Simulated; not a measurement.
# interstitial N in Si: molecular dynamics, part 2 of 3

Purpose: to see whether the interstitial stays in its void or moves on. The start is relaxed first. Runs: 140 steps of 1.5 fs under a Langevin thermostat at 900 K; 90 steps of 1.5 fs under a Langevin thermostat at 1260 K. The host cell (diamond) has 16 atoms; the extra atom is the last.

DFT PBE+D3(BJ), plane waves, PAW, scalar-relativistic, collinear spin. Earlier steps stand in the parts before.

**4. Run 1**

140 steps of 1.5 fs under a Langevin thermostat at 900 K, from the relaxed start.

File input.yaml:

```yaml
accuracy: low
crystal:
  lattice:
    - [0.0, 5.43, 5.43]
    - [5.43, 0.0, 5.43]
    - [5.43, 5.43, 0.0]
  atoms:
    - { symbol: Si, position: [0.01336626, -0.00881085, -0.00698594] }
    - { symbol: Si, position: [0.16495822, 0.09673917, 0.11013779] }
    - { symbol: Si, position: [0.03186482, -0.02442103, 0.48447128] }
    - { symbol: Si, position: [0.12877902, 0.11898216, 0.61865984] }
    - { symbol: Si, position: [0.02909074, 0.47190423, -0.00538985] }
    - { symbol: Si, position: [0.12973267, 0.6163903, 0.12226631] }
    - { symbol: Si, position: [-0.01740811, 0.49301078, 0.49559435] }
    - { symbol: Si, position: [0.10476901, 0.60852393, 0.6308076] }
    - { symbol: Si, position: [0.54082525, -0.02588864, -0.02318782] }
    - { symbol: Si, position: [0.63781231, 0.11172258, 0.11529553] }
    - { symbol: Si, position: [0.50314333, 0.01887567, 0.48795286] }
    - { symbol: Si, position: [0.66414466, 0.12930201, 0.58056276] }
    - { symbol: Si, position: [0.50373216, 0.48556086, 0.01301415] }
    - { symbol: Si, position: [0.65932879, 0.57451747, 0.13806229] }
    - { symbol: Si, position: [0.4455187, 0.60345551, 0.49987132] }
    - { symbol: Si, position: [0.61164145, 0.65245047, 0.64464983] }
    - { symbol: "N", position: [0.64886541, 0.39557619, 0.41111709] }
magnetization:
  spin_polarized: true
basis:
  ecutwfc: 420.0
kpoints:
  mp_grid: { grid: [2, 2, 2] }
hamiltonian:
  xc: pbe
  dispersion: d3bj
  pseudopotentials: { kind: paw, paw: { folder: soft_1 } }
scf:
  occupations: { method: fermi_dirac, width: 0.05 }
  lower_state_search: "off"
md:
  timestep: 1.5
  n_steps: 140
  ensemble: nvt_langevin
  temperature: 900.0
  initial_velocities: maxwell_boltzmann
  seed: 881654
  friction: 0.02
```

On the command line:

```console
$ dft run input.yaml --threads 1 --pin off --max-ram 3072MiB --backend cpu --events-out ev --progress --plain --runs-dir out
```

What it wrote, cut to the lines that bear on the results:

```text
Warning: md: disabling space-group detection — thermal motion breaks the input geometry's symmetry, so no spatial operation reduces the k-mesh or symmetrises the density; time reversal is kept, so that k and −k are solved as one point where they differ and the mesh holds both, and exact [...]
Warning: RAYON_NUM_THREADS=1 ignored (pool sized by the plan → 1); use --threads N
[...]
Pseudopotentials: kind: paw
Pseudopotential: Si, paw, valence charge 4, recommended cutoff 420 eV (normal), <dir>
Pseudopotential: N, paw, valence charge 5, recommended cutoff 420 eV (normal), <dir>
Functional definition: PBE
[...]
spin=Collinear: Resta preconditioning applied to the charge; magnetization (m = ρ↑ − ρ↓) channel mixes plain (no charge-response kernel on spin).
[...]
md step     0: t =     0.00 fs  T =   847.1 K  F+E_penalty+E_count = -10559.42971485 eV  E_kin = 1.861344 eV  (14 SCF iters)
[...]
SCF iter   1: F=—  HF=-10559.409151 eV  |F-HF|=—  |Δ(HF+E_count)|=         —  Δρ=6.65e-4 (↑6.65e-4 ↓6.65e-4)  dr2=6.57e-3  dr2_m=0.00e0  M=0.000 μB ∫|m|=0.000 μB  β_m=0.30  ethr=7.15e-6  ⟨swp⟩=5.2  Hψ=2205  notcnv=0  defer=1
[...]
spin=Collinear: Kerker preconditioning applied to the charge; magnetization (m = ρ↑ − ρ↓) channel mixes plain (no charge-response kernel on spin).
```

**5. The log goes on: dynamics from the start**

The log, continued, cut to the lines that bear on the results:

```text
SCF iter   2: F=—  HF=-10559.408433 eV  |F-HF|=—  |Δ(HF+E_count)|=   7.18e-4  Δρ=4.91e-4 (↑4.91e-4 ↓4.91e-4)  dr2=3.61e-3  dr2_m=0.00e0  M=0.000 μB ∫|m|=0.000 μB  β_m=0.65  ethr=7.15e-6  ⟨swp⟩=1.1  Hψ=417  notcnv=0
[...]
md step     1: t =     1.50 fs  T =   808.5 K  F+E_penalty+E_count = -10559.40762886 eV  E_kin = 1.776622 eV  (7 SCF iters)
[...]
md step     8: t =    12.00 fs  T =   600.9 K  F+E_penalty+E_count = -10558.74379981 eV  E_kin = 1.320375 eV  (7 SCF iters)
[...]
WARN: dispersion: an atom stands within reach of a switch of its C6 between two reference coordination numbers of its element: through that C6 alone, e_disp changes by 0.025 eV or more wh
[...]
  atom   1  Si    -0.22095226     1.18267575    -0.46244360
  atom   2  Si    -0.66573542     0.76352584    -1.60533275
  atom   3  Si    -0.54686076     0.07417710     1.48992573
  atom   4  Si     0.11252387    -0.19500761    -1.48047548
  atom   5  Si     1.54973156     0.09188367    -0.23819855
  atom   6  Si     1.29771945     0.20679876     1.32544050
  atom   7  Si    -0.42488622    -0.46718864     0.74398956
  atom   8  Si    -2.41417695     0.03446378     1.07787431
[...]
--- MD trajectory: 140 steps, t = 0.0 → 210.0 fs ---
  final state: T = 1140.7 K   F+E_penalty+E_count = -10557.43757006 eV   E_kin = 2.506582 eV
```

It took 14 min on 1 thread of Arm Neoverse V2, shared host; peak memory 0.63 GiB.

**6. What the atoms did**

One step in 6; energies are changes from step 0; msd is the mean square displacement from the start, the centre of mass held:

```
time (fs)  T (K)  potential energy change (meV/atom)  msd N (Å²)  msd Si (Å²)
      0.0    847                                 0.0       0.000        0.000
      9.0    595                                29.4       0.008        0.005
     18.0    584                                60.0       0.032        0.014
     27.0    580                                70.6       0.052        0.023
     36.0    547                                87.6       0.064        0.033
     45.0    598                                89.9       0.093        0.040
     54.0    661                                79.4       0.138        0.043
     63.0    822                                82.5       0.174        0.043
     72.0    955                                96.0       0.164        0.043
     81.0    941                               117.9       0.163        0.047
     90.0    974                               114.5       0.151        0.046
     99.0    907                               107.6       0.142        0.046
    108.0    746                               114.4       0.128        0.047
    117.0    795                               110.8       0.129        0.050
    126.0    805                               111.3       0.133        0.054
    135.0    901                               103.6       0.151        0.058
    144.0   1064                               101.6       0.197        0.061
    153.0    918                               131.1       0.219        0.073
    162.0    891                               143.2       0.301        0.079
    171.0    833                               125.7       0.401        0.077
    180.0    870                               133.3       0.418        0.074
    189.0    917                               143.5       0.360        0.075
    198.0   1007                               132.5       0.294        0.078
    207.0   1055                               120.6       0.253        0.081
    210.0   1141                               117.2       0.273        0.081
```

time (fs), T (K) and a bar:
```
      0.0        847 ###############
      9.0        595 ##
     18.0        584 ##
     27.0        580 ##
     36.0        547 
     45.0        598 ###
     55.5        648 #####
     64.5        965 #####################
     73.5       1056 ##########################
     82.5        875 #################
     91.5       1070 ##########################
    100.5        904 ##################
    109.5        712 ########
    118.5        862 ################
    127.5        821 ##############
    136.5        875 #################
    145.5       1063 ##########################
    154.5       1041 #########################
    165.0        856 ################
    174.0        756 ###########
    183.0        801 #############
    192.0        884 #################
    201.0       1040 #########################
    210.0       1141 ##############################
```

Pair distribution over the second half of the run:

```
r (Å)  g Si–Si  g Si–N
 0.68     0.00    0.00
 0.84     0.00    0.00
 1.00     0.00    0.00
 1.16     0.00    0.00
 1.32     0.00    0.00
 1.48     0.00    0.14
 1.64     0.00    2.44
 1.80     0.00    3.30
 1.96     0.00    1.00
 2.12     0.55    0.73
 2.28     3.63    1.00
 2.44     2.66    0.01
 2.60     0.58    0.43
 2.76     0.03    0.60
 2.92     0.08    0.88
 3.08     0.11    1.61
```

First peaks of g(r) (not always the tallest), and, where a minimum follows, the mean number of second-named atoms round a first-named one up to the next minimum:

```csv
pair,peak (Å),height,minimum (Å),neighbours
Si–Si,2.36,3.8,2.76,3.9
Si–N,1.72,3.5,2.44,0.2
```

**7. Snapshots as a file**

Extended XYZ, with forces in eV/Å:

```xyz
17
Lattice="0.000 5.430 5.430 5.430 0.000 5.430 5.430 5.430 0.000" Properties=species:S:1:pos:R:3:forces:R:3 pbc="T T T" time_fs=34.5 T=596 dE=1.4242
Si   -0.139   -0.028    0.067    0.061   -0.023   -0.622
Si    1.091    1.517    1.392    0.669   -0.672   -0.303
Si    2.485    2.832   -0.083   -1.018   -0.191   -0.022
Si    3.934    3.869    1.358   -0.663    2.125   -0.869
Si    2.639    0.155    2.697   -1.446    0.491    0.278
Si    4.079    1.424    3.987    0.569    0.105    0.406
Si    5.443    2.722    2.437    1.066   -1.428    1.899
Si    6.584    4.233    3.935    0.634   -0.707   -0.580
Si   -0.285    2.836    2.737   -0.450   -1.067   -0.178
Si    1.202    3.946    3.991   -0.132    1.861    0.940
Si    2.738    5.323    2.831    0.090    0.307   -0.040
Si    3.777    6.562    4.566   -0.169    0.554   -1.937
Si    2.686    2.856    5.353    0.250   -1.484   -2.053
Si    3.758    4.130    6.761    0.731    1.455    0.830
Si    5.915    5.069    5.935    0.364   -0.489   -0.239
Si    7.090    6.839    6.714   -0.095   -0.383    1.735
N     4.312    5.693    5.915   -0.462   -0.454    0.756
17
Lattice="0.000 5.430 5.430 5.430 0.000 5.430 5.430 5.430 0.000" Properties=species:S:1:pos:R:3:forces:R:3 pbc="T T T" time_fs=70.5 T=1051 dE=1.5663
Si   -0.208   -0.088    0.122    0.082    0.683   -2.234
Si    0.996    1.342    1.316    1.234    1.073    0.849
Si    2.205    2.920    0.001    0.480   -1.312   -0.494
Si    3.847    4.002    1.171   -0.053   -1.372    2.453
Si    2.495    0.260    2.759    0.978   -0.381   -0.179
Si    4.177    1.470    4.031   -0.886   -1.092    0.143
Si    5.522    2.596    2.570   -0.838    1.022   -0.862
Si    6.527    4.252    3.896   -0.077   -0.147   -0.209
Si   -0.356    2.536    2.776   -0.029    0.866    1.179
Si    1.051    4.048    4.084    0.867   -0.847   -0.684
Si    2.783    5.290    2.887   -0.266   -1.248    0.579
Si    3.848    6.592    4.437   -0.449    0.867    0.715
Si    2.671    2.709    5.264   -0.014    0.918    1.171
Si    3.863    4.184    6.838   -1.384   -0.397   -0.281
Si    5.793    5.133    5.861    0.580    0.401    0.336
Si    7.162    6.727    6.961   -0.375    0.580   -1.232
N     4.197    5.866    6.064    0.150    0.388   -1.248
17
Lattice="0.000 5.430 5.430 5.430 0.000 5.430 5.430 5.430 0.000" Properties=species:S:1:pos:R:3:forces:R:3 pbc="T T T" time_fs=105.0 T=661 dE=1.9307
Si   -0.246    0.134    0.106    0.364   -1.087    1.870
Si    1.232    1.424    1.598   -1.104   -0.633   -0.817
Si    2.221    2.798    0.060    1.206   -0.044   -0.489
Si    3.795    3.925    1.440    0.884    0.523   -0.956
Si    2.624    0.047    2.818   -0.100    0.258    0.443
Si    4.011    1.400    4.127    0.119    1.221   -1.290
Si    5.479    2.694    2.544   -1.089   -1.961   -0.561
Si    6.565    4.064    3.880    0.078    1.637    1.849
Si   -0.241    2.575    2.970   -0.526    0.372   -0.532
Si    0.954    4.141    4.140    0.575   -0.841    1.356
Si    2.747    5.080    3.154   -0.596    0.410   -2.238
Si    3.775    6.676    4.251   -0.637    1.349    1.367
Si    2.683    2.792    5.448   -0.138    1.164   -1.011
Si    3.898    4.258    6.825    0.415   -0.490   -0.324
Si    5.674    5.346    5.765    2.783   -0.933   -0.426
Si    7.240    6.754    6.892   -1.264   -1.139    1.501
N     4.173    6.059    5.838   -0.972    0.193    0.258
17
Lattice="0.000 5.430 5.430 5.430 0.000 5.430 5.430 5.430 0.000" Properties=species:S:1:pos:R:3:forces:R:3 pbc="T T T" time_fs=139.5 T=976 dE=1.7159
Si   -0.333    0.014    0.384    0.198    1.785   -1.601
Si    1.131    1.398    1.549    0.886    0.084   -0.177
Si    2.407    2.833   -0.007   -1.948    0.711    1.092
Si    3.894    3.893    1.418   -0.394   -0.669    1.460
Si    2.680    0.011    2.768   -0.449    0.902    0.182
Si    3.925    1.542    4.131    0.613   -1.352   -0.080
Si    5.468    2.453    2.543   -1.093    1.455    1.118
Si    6.544    4.198    4.015    0.631   -1.651   -2.006
Si   -0.236    2.763    2.844   -0.738   -0.334    0.616
Si    0.944    4.084    4.412   -0.377    0.512   -1.160
Si    2.612    5.138    3.066    0.229    0.297   -0.545
Si    3.606    6.879    4.256    1.525   -1.436   -0.936
Si    2.620    2.998    5.405    0.496   -1.812    0.721
Si    4.015    4.229    6.708    0.465    1.031    0.433
Si    5.822    5.436    5.622   -1.817    0.776    1.276
Si    7.150    6.696    6.972    0.600    0.264   -0.480
N     4.219    6.167    5.746    1.174   -0.562    0.089
17
Lattice="0.000 5.430 5.430 5.430 0.000 5.430 5.430 5.430 0.000" Properties=species:S:1:pos:R:3:forces:R:3 pbc="T T T" time_fs=175.5 T=874 dE=2.1517
Si   -0.528    0.167    0.311    2.270   -2.422    1.065
Si    1.020    1.434    1.570   -0.139   -0.740   -0.383
Si    2.238    2.787    0.209    0.793    0.604   -1.703
Si    3.941    3.796    1.488   -1.349    1.175   -0.079
Si    2.638    0.097    2.603    0.201   -0.344    0.087
Si    3.925    1.297    4.187   -0.629    1.067   -2.323
Si    5.377    2.602    2.786    0.356   -0.986   -0.127
Si    6.661    4.175    3.874    0.382   -0.024    0.855
Si   -0.410    2.697    2.785    0.498    1.611    0.713
Si    0.988    3.960    4.463   -0.182    0.266   -0.800
Si    2.474    5.146    2.901    0.183   -0.587    0.358
Si    3.612    6.841    3.992   -1.193   -0.362    0.934
Si    2.693    2.626    5.557   -0.413    1.585   -0.493
Si    4.036    4.285    6.572   -0.270   -0.330    0.818
Si    5.757    5.447    5.563   -2.109   -0.344   -1.345
Si    6.941    6.668    6.898    0.350    0.957    2.004
N     4.166    6.339    5.529    1.249   -1.125    0.421
17
Lattice="0.000 5.430 5.430 5.430 0.000 5.430 5.430 5.430 0.000" Properties=species:S:1:pos:R:3:forces:R:3 pbc="T T T" time_fs=210.0 T=1141 dE=1.9921
Si   -0.367   -0.097    0.261   -0.221    1.183   -0.462
Si    0.952    1.423    1.583   -0.666    0.763   -1.605
Si    2.442    2.696    0.090   -0.547    0.074    1.490
Si    3.886    3.853    1.642    0.113   -0.195   -1.480
Si    2.412    0.139    2.659    1.550    0.092   -0.238
Si    3.817    1.350    4.023    1.298    0.207    1.325
Si    5.464    2.652    2.797   -0.425   -0.467    0.744
Si    6.933    4.075    3.990   -2.414    0.035    1.078
Si   -0.329    2.751    3.030   -1.024   -0.451   -0.360
Si    1.074    4.000    4.418   -0.624   -0.654    0.733
Si    2.381    4.982    2.896   -0.166    1.865   -1.058
Si    3.352    6.709    4.022    1.104    0.080   -0.262
Si    2.720    2.801    5.581   -0.428   -0.900   -0.384
Si    3.932    4.287    6.851    0.416   -0.272    0.314
Si    5.509    5.356    5.506    2.309   -0.154    0.525
Si    6.845    6.774    6.945    0.205   -1.258   -0.551
N     4.028    6.119    5.499   -0.478    0.053    0.193
```

Reading of run 1. Against a set 900 K the second half averages 888 K with a spread of 108 K (in equilibrium 17 atoms would scatter by about 178 K, over a far longer run). The farthest move is 0.65 Å, against a mean nearest distance of 2.3 Å at the start: no atom has changed site so far. The interstitial N17 strays up to 0.67 Å from where this run began and ends 0.54 Å from it (the host's drift taken out), so it has kept its site.

**8. Run 2**

90 steps of 1.5 fs under a Langevin thermostat at 1260 K, starting from the last frame of an earlier run, with new velocities.

File input.yaml:

```yaml
accuracy: low
crystal:
  lattice:
    - [0.0, 5.43, 5.43]
    - [5.43, 0.0, 5.43]
    - [5.43, 5.43, 0.0]
  atoms:
    - { symbol: Si, position: [0.0488923, -0.00084488, -0.06680529] }
    - { symbol: Si, position: [0.18914509, 0.10235213, 0.07289711] }
    - { symbol: Si, position: [0.03164701, -0.01504564, 0.46476464] }
    - { symbol: Si, position: [0.14814249, 0.15433322, 0.56135533] }
    - { symbol: Si, position: [0.03552971, 0.45408333, -0.0099367] }
    - { symbol: Si, position: [0.14333543, 0.5976123, 0.10526753] }
    - { symbol: Si, position: [-0.00133552, 0.51649781, 0.48968787] }
    - { symbol: Si, position: [0.10418737, 0.6306021, 0.64621367] }
    - { symbol: Si, position: [0.5625872, -0.00466879, -0.05592585] }
    - { symbol: Si, position: [0.67629057, 0.13735297, 0.0603543] }
    - { symbol: Si, position: [0.50612949, 0.02716396, 0.41134063] }
    - { symbol: Si, position: [0.67946421, 0.06123099, 0.55614426] }
    - { symbol: Si, position: [0.52142063, 0.50646009, -0.00559761] }
    - { symbol: Si, position: [0.66360383, 0.59806908, 0.1259667] }
    - { symbol: Si, position: [0.49288525, 0.5211207, 0.49343996] }
    - { symbol: Si, position: [0.63295523, 0.64612881, 0.61449385] }
    - { symbol: "N", position: [0.69887493, 0.31384248, 0.4279393], spin: 1.0 }
magnetization:
  spin_polarized: true
basis:
  ecutwfc: 420.0
kpoints:
  mp_grid: { grid: [2, 2, 2] }
hamiltonian:
  xc: pbe
  dispersion: d3bj
  pseudopotentials: { kind: paw, paw: { folder: soft_1 } }
scf:
  occupations: { method: fermi_dirac, width: 0.05 }
  lower_state_search: "off"
md:
  timestep: 1.5
  n_steps: 90
  ensemble: nvt_langevin
  temperature: 1260.0
  initial_velocities: maxwell_boltzmann
  seed: 75048
  friction: 0.02
```

On the command line:

```console
$ dft run input.yaml --threads 1 --pin off --max-ram 3072MiB --backend cpu --events-out ev --progress --plain --runs-dir out
```

What it wrote, cut to the lines that bear on the results:

```text
Warning: md: disabling space-group detection — thermal motion breaks the input geometry's symmetry, so no spatial operation reduces the k-mesh or symmetrises the density; time reversal is kept, so that k and −k are solved as one point where they differ and the mesh holds both, and exact [...]
Warning: RAYON_NUM_THREADS=1 ignored (pool sized by the plan → 1); use --threads N
[...]
[... 4 set-up lines as earlier in the session ...]
[...]
spin=Collinear: Resta preconditioning applied to the charge; magnetization (m = ρ↑ − ρ↓) channel mixes plain (no charge-response kernel on spin).
[...]
spin-set hold released at iteration 8 (site moments contracting): the magnetisation degrees of freedom join the quasi-Newton model from the next iteration; the mixer history was flushed
[...]
SCF iter  17: F=-10557.437570 eV  HF=-10557.437570 eV  |F-HF|=9.09e-12  |Δ(HF+E_count)|=  3.46e-10  Δρ=6.36e-8 (↑6.18e-8 ↓6.36e-8)  dr2=1.36e-11  dr2_m=1.01e-11  M=0.000 μB ∫|m|=0.000 μB  ethr=1.00e-12  ⟨swp⟩=1.0  Hψ=2105  notcnv=0
```

**9. The output, continued: dynamics from the last frame of the run before**

Output, continued, cut to the lines that bear on the results:

```text
WARN: the starting moments were not kept: the SCF closed with an absolute magnetisation of 1.1e-5 μB, where they sum to 1 μB in size (1 site). That is at most 0.1 of that sum. Measured as dr2_m measures the in/out step, that magnetisation stands 5.0e-12 eV from none, at or under the [...]
md step     0: t =     0.00 fs  T =  1185.9 K  F+E_penalty+E_count = -10557.43756996 eV  E_kin = 2.605882 eV  (17 SCF iters)
[...]
md step     6: t =     9.00 fs  T =  1216.5 K  F+E_penalty+E_count = -10557.26913025 eV  E_kin = 2.673171 eV  (8 SCF iters)
[...]
--- Forces (eV/Å), atoms counted from 1 ---
  atom   1  Si     0.47361270     1.16878377    -1.15035288
  atom   2  Si    -1.12094398    -0.06496759     1.14790550
  atom   3  Si     1.21213326    -0.70290537    -0.09037168
  atom   4  Si    -0.98502791    -0.43443436    -0.54759594
  atom   5  Si    -1.48777034    -0.62381296    -1.24222018
  atom   6  Si     1.89311871    -0.06423963     0.66699241
  atom   7  Si    -0.11115330     0.69074589     1.80569192
  atom   8  Si     0.26436409    -0.16577399    -0.65055105
[...]
--- MD trajectory: 90 steps, t = 0.0 → 135.0 fs ---
  final state: T = 1033.8 K   F+E_penalty+E_count = -10557.21601082 eV   E_kin = 2.271717 eV
```

It took 25 min on 1 thread of Arm Neoverse V2, shared host; peak memory 0.65 GiB.

**10. Frames and traces**

The trajectory, every 7 steps (energies from step 0); msd is the mean square displacement from the start, the centre of mass held:

```csv
time (fs),T (K),potential energy change (meV/atom),msd N (Å²),msd Si (Å²)
0.0,1186,0.0,0.000,0.000
10.5,1146,14.4,0.049,0.010
21.0,1170,17.3,0.111,0.030
31.5,877,43.9,0.125,0.054
42.0,928,28.3,0.090,0.069
52.5,989,38.5,0.068,0.078
63.0,1283,48.4,0.016,0.086
73.5,1772,24.6,0.006,0.097
84.0,1514,62.1,0.078,0.122
94.5,1177,55.1,0.256,0.149
105.0,1167,25.9,0.474,0.176
115.5,1068,20.9,0.710,0.193
126.0,696,28.4,0.887,0.197
135.0,1034,13.0,1.014,0.197
```

time (fs), T (K) and a bar:
```
      0.0       1186 ##############
      6.0       1331 ###################
     12.0       1132 #############
     18.0        955 #######
     24.0       1272 #################
     30.0       1068 ###########
     34.5        920 ######
     40.5        969 ########
     46.5       1027 #########
     52.5        989 ########
     58.5       1042 ##########
     64.5       1323 ###################
     70.5       1683 ##############################
     76.5       1587 ###########################
     82.5       1550 ##########################
     88.5       1183 ##############
     94.5       1177 ##############
    100.5       1307 ##################
    105.0       1167 ##############
    111.0       1168 ##############
    117.0       1008 #########
    123.0        836 ####
    129.0        724 
    135.0       1034 ##########
```

Pair distribution over the second half of the run:

```
r (Å)  g Si–Si  g Si–N
 0.68     0.00    0.00
 0.84     0.00    0.00
 1.00     0.00    0.00
 1.16     0.00    0.00
 1.32     0.00    0.00
 1.48     0.00    0.00
 1.64     0.00    3.89
 1.80     0.00    2.85
 1.96     0.00    0.06
 2.12     0.64    0.00
 2.28     3.52    0.00
 2.44     2.69    1.33
 2.60     0.53    0.64
 2.76     0.05    0.53
 2.92     0.11    0.55
 3.08     0.11    1.36
```

First peaks of g(r) (not always the tallest), and, where a minimum follows, the mean number of second-named atoms round a first-named one up to the next minimum:

```csv
pair,peak (Å),height,minimum (Å),neighbours
Si–Si,2.36,3.7,2.84,3.9
Si–N,1.72,5.5,2.04,0.1
```

(Part 2 of 3 ends here.)
